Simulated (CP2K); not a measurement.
**Al2SiH3Br (SMILES Br[SiH]1[AlH][AlH]1) at PM6**

Aim: the vertical singlet–triplet gap of Al2SiH3Br at PM6, from 2 runs. 

The results are computed with CP2K 2026.2.

3 further runs of the same task are left out: 1 that didn't finish, 2 set aside as unsound or not needed.

## (1) Starting point

Al2SiH3Br has 7 atoms, charge 0, and is taken as a singlet. SMILES: `Br[SiH]1[AlH][AlH]1`. Geometry: a rough force-field guess.

Bond lengths: Br1–Si2 2.286 Å, Si2–Al3 2.305 Å, Si2–Al4 2.407 Å, Al3–Al4 2.581 Å, Si2–H5 1.468 Å, Al3–H6 1.621 Å, Al4–H7 1.561 Å. Some angles: Br1–Si2–Al3 112.1°, Br1–Si2–Al4 111.7°, Al3–Si2–Al4 66.4°, Si2–Al3–Al4 58.7°, Si2–Al4–Al3 54.9°, Br1–Si2–H5 119.2°, Al3–Si2–H5 118.2°, Al4–Si2–H5 118.1°, Si2–Al3–H6 152.6°, Al4–Al3–H6 148.6°.

## (2) The energy at PM6

The input, molecule.pdb:

```
HETATM    1 Br   MOL A   1      -1.488  -2.426  -0.112  1.00  0.00          BR
HETATM    2 Si   MOL A   1      -1.037  -0.188  -0.224  1.00  0.00          SI
HETATM    3 Al   MOL A   1       0.482   0.470   1.380  1.00  0.00          AL
HETATM    4 Al   MOL A   1       1.166   0.234  -1.098  1.00  0.00          AL
HETATM    5 H    MOL A   1      -2.113   0.743  -0.584  1.00  0.00           H
HETATM    6 H    MOL A   1       0.906   0.814   2.906  1.00  0.00           H
HETATM    7 H    MOL A   1       2.144   0.285  -2.313  1.00  0.00           H
END
```

The input, qs.inp:

```
&FORCE_EVAL
 METHOD QUICKSTEP
 &DFT
  &QS
   METHOD PM6
   EPS_DEFAULT 1.0E-10
   &SE
    &COULOMB
     CUTOFF [angstrom] 50
     RC_RANGE [angstrom] 0
    &END
    &EXCHANGE
     CUTOFF [angstrom] 50
     RC_RANGE [angstrom] 0
    &END
   &END
  &END
  &POISSON
   PERIODIC NONE
   POISSON_SOLVER ANALYTIC
  &END
  &SCF
   SCF_GUESS ATOMIC
   EPS_SCF 1.0E-07
   MAX_SCF 100
   ADDED_MOS 4
   &DIAGONALIZATION
    ALGORITHM STANDARD
   &END
   &MIXING
    METHOD DIRECT_P_MIXING
    ALPHA 0.4
   &END
  &END
  &PRINT
   &MOMENTS
    PERIODIC F
    REFERENCE COM
    MAX_MOMENT 1
   &END
   &MO ON
    ENERGIES T
    OCCUPATION_NUMBERS T
    NDIGITS 6
    &EACH
     QS_SCF 0
    &END
    ADD_LAST NUMERIC
   &END
   &HIRSHFELD OFF
   &END
  &END
 &END
 &SUBSYS
  &CELL
   ABC 14.3 13.2 15.2
   PERIODIC NONE
  &END
  &TOPOLOGY
   COORD_FILE_NAME molecule.pdb
   COORD_FILE_FORMAT PDB
   CONN_FILE_FORMAT OFF
   &CENTER_COORDINATES
   &END
  &END
 &END
&END

&GLOBAL
 PROJECT qs
 RUN_TYPE ENERGY
 PRINT_LEVEL MEDIUM
&END
```

On the command line:

```console
$ OMP_NUM_THREADS=1 cp2k.psmp qs.inp > qs.out
```

Output:

```text
CP2K| version string:                                       CP2K version 2026.2
[...]
 GLOBAL| Method name                                                        CP2K
[...]
 GLOBAL| Run type                                                         ENERGY
[...]
                             - Atoms:                                          7
[...]
                             - Spherical basis functions:                     39
[...]
 Number of electrons:                                                         20
[...]
     1 P_Mix/Diag. 0.40E+00    0.0     0.70851543       -12.7634019948 -1.28E+01
[...]
    26 DIIS/Diag.  0.59E-07    0.0     0.00000009       -16.3740356337 -1.39E-13
  *** SCF run converged in    26 steps ***
  Core-core repulsion energy [eV]:                            636.44987170582124
  Core Hamiltonian energy [eV]:                              -676.24816750181253
  Two-electron integral energy [eV]:                         -811.52374622456398
  Electronic energy [eV]:                                   -1082.01004061409435
  Total energy [eV]:                                         -445.56016890827328
  Atomic reference energy [eV]:                               444.78598332758321
  Heat of formation [kcal/mol]:                               -17.85314502877033
[...]
 SE_DIPOLE| Moment [Debye]         -3.15787413      -3.59579808      -0.37598827
 SE_DIPOLE| Derivative [a.u.]       0.00000000       0.00000000       0.00000000
 ENERGY| Total FORCE_EVAL ( QS ) energy [hartree]            -16.374035633653385
[...]
```

It took 0.44 s on 1 thread of Arm Neoverse N1, shared host; peak memory 0.14 GiB.

## (3) The triplet, same level

molecule.pdb is that of step 2.

The input, job.inp:

```
&GLOBAL
    PROJECT_NAME job
    RUN_TYPE ENERGY
    PRINT_LEVEL MEDIUM
&END GLOBAL

&FORCE_EVAL
    METHOD QUICKSTEP
    &DFT
        MULTIPLICITY 3
        UKS T
        &QS
            METHOD PM6
            EPS_DEFAULT 1.0E-10
            &SE
                &COULOMB
                    CUTOFF [angstrom] 50
                    RC_RANGE [angstrom] 0
                &END COULOMB
                &EXCHANGE
                    CUTOFF [angstrom] 50
                    RC_RANGE [angstrom] 0
                &END EXCHANGE
            &END SE
        &END QS
        &POISSON
            PERIODIC NONE
            POISSON_SOLVER ANALYTIC
        &END POISSON
        &SCF
            SCF_GUESS ATOMIC
            EPS_SCF 1.0E-07
            MAX_SCF 100
            ADDED_MOS 4
            &DIAGONALIZATION
                ALGORITHM STANDARD
            &END DIAGONALIZATION
            &MIXING
                METHOD DIRECT_P_MIXING
                ALPHA 0.4
            &END MIXING
        &END SCF
        &PRINT
            &MOMENTS
                PERIODIC F
                REFERENCE COM
                MAX_MOMENT 1
            &END MOMENTS
            &MO ON
                ENERGIES T
                OCCUPATION_NUMBERS T
                NDIGITS 6
                &EACH
                    QS_SCF 0
                &END EACH
                ADD_LAST NUMERIC
            &END MO
            &HIRSHFELD OFF
            &END HIRSHFELD
        &END PRINT
    &END DFT
    &SUBSYS
        &CELL
            ABC 14.3 13.2 15.2
            PERIODIC NONE
        &END CELL
        &TOPOLOGY
            COORD_FILE_NAME molecule.pdb
            COORD_FILE_FORMAT PDB
            CONN_FILE_FORMAT OFF
            &CENTER_COORDINATES
            &END CENTER_COORDINATES
        &END TOPOLOGY
    &END SUBSYS
&END FORCE_EVAL
```

On the command line:

```console
$ OMP_NUM_THREADS=1 cp2k.psmp -i job.inp > job.out 2>&1
```

Output:

```text
CP2K| version string:                                       CP2K version 2026.2
[...]
 GLOBAL| Method name                                                        CP2K
[...]
 GLOBAL| Run type                                                         ENERGY
[...]
                             - Atoms:                                          7
[...]
                             - Spherical basis functions:                     39
[...]
 Number of electrons:                                                         11
[...]
     1 P_Mix/Diag. 0.40E+00    0.0     0.36494318       -12.7634019948 -1.28E+01
[...]
    27 DIIS/Diag.  0.53E-07    0.0     0.00000009       -16.3629123174 -1.78E-13
  *** SCF run converged in    27 steps ***
  Core-core repulsion energy [eV]:                            636.44987170582124
  Core Hamiltonian energy [eV]:                              -674.82611455354674
  Two-electron integral energy [eV]:                         -813.76249046707767
  Electronic energy [eV]:                                   -1081.70735978708558
  Total energy [eV]:                                         -445.25748808126423
  Atomic reference energy [eV]:                               444.78598332758321
  Heat of formation [kcal/mol]:                               -10.87315878670639
[...]
 SE_DIPOLE| Moment [Debye]         -3.39953422      -3.58821622      -0.18267754
 SE_DIPOLE| Derivative [a.u.]       0.00000000       0.00000000       0.00000000
 ENERGY| Total FORCE_EVAL ( QS ) energy [hartree]            -16.362912317448497
[...]
```

It took 0.5 s on 1 thread of Arm Neoverse N1, shared host; peak memory 0.14 GiB.

## (4) What came out

At PM6:

```
                                        quantity           value
                           singlet: total energy    -16.37404 Eh
                          singlet: dipole moment          4.80 D
                            singlet: HOMO energy        -7.27 eV
                            singlet: LUMO energy        -1.96 eV
                          singlet: HOMO–LUMO gap         5.32 eV
                      singlet: heat of formation  -17.9 kcal/mol
                           triplet: total energy    -16.36291 Eh
                          triplet: dipole moment          4.95 D
     triplet: HOMO energy (highest over α and β)        -6.91 eV
      triplet: LUMO energy (lowest over α and β)        -2.24 eV
                      triplet: heat of formation  -10.9 kcal/mol
vertical energy of the triplet above the singlet        0.303 eV
```

At this shape the triplet lies 0.30 eV (7.0 kcal/mol) above the singlet.
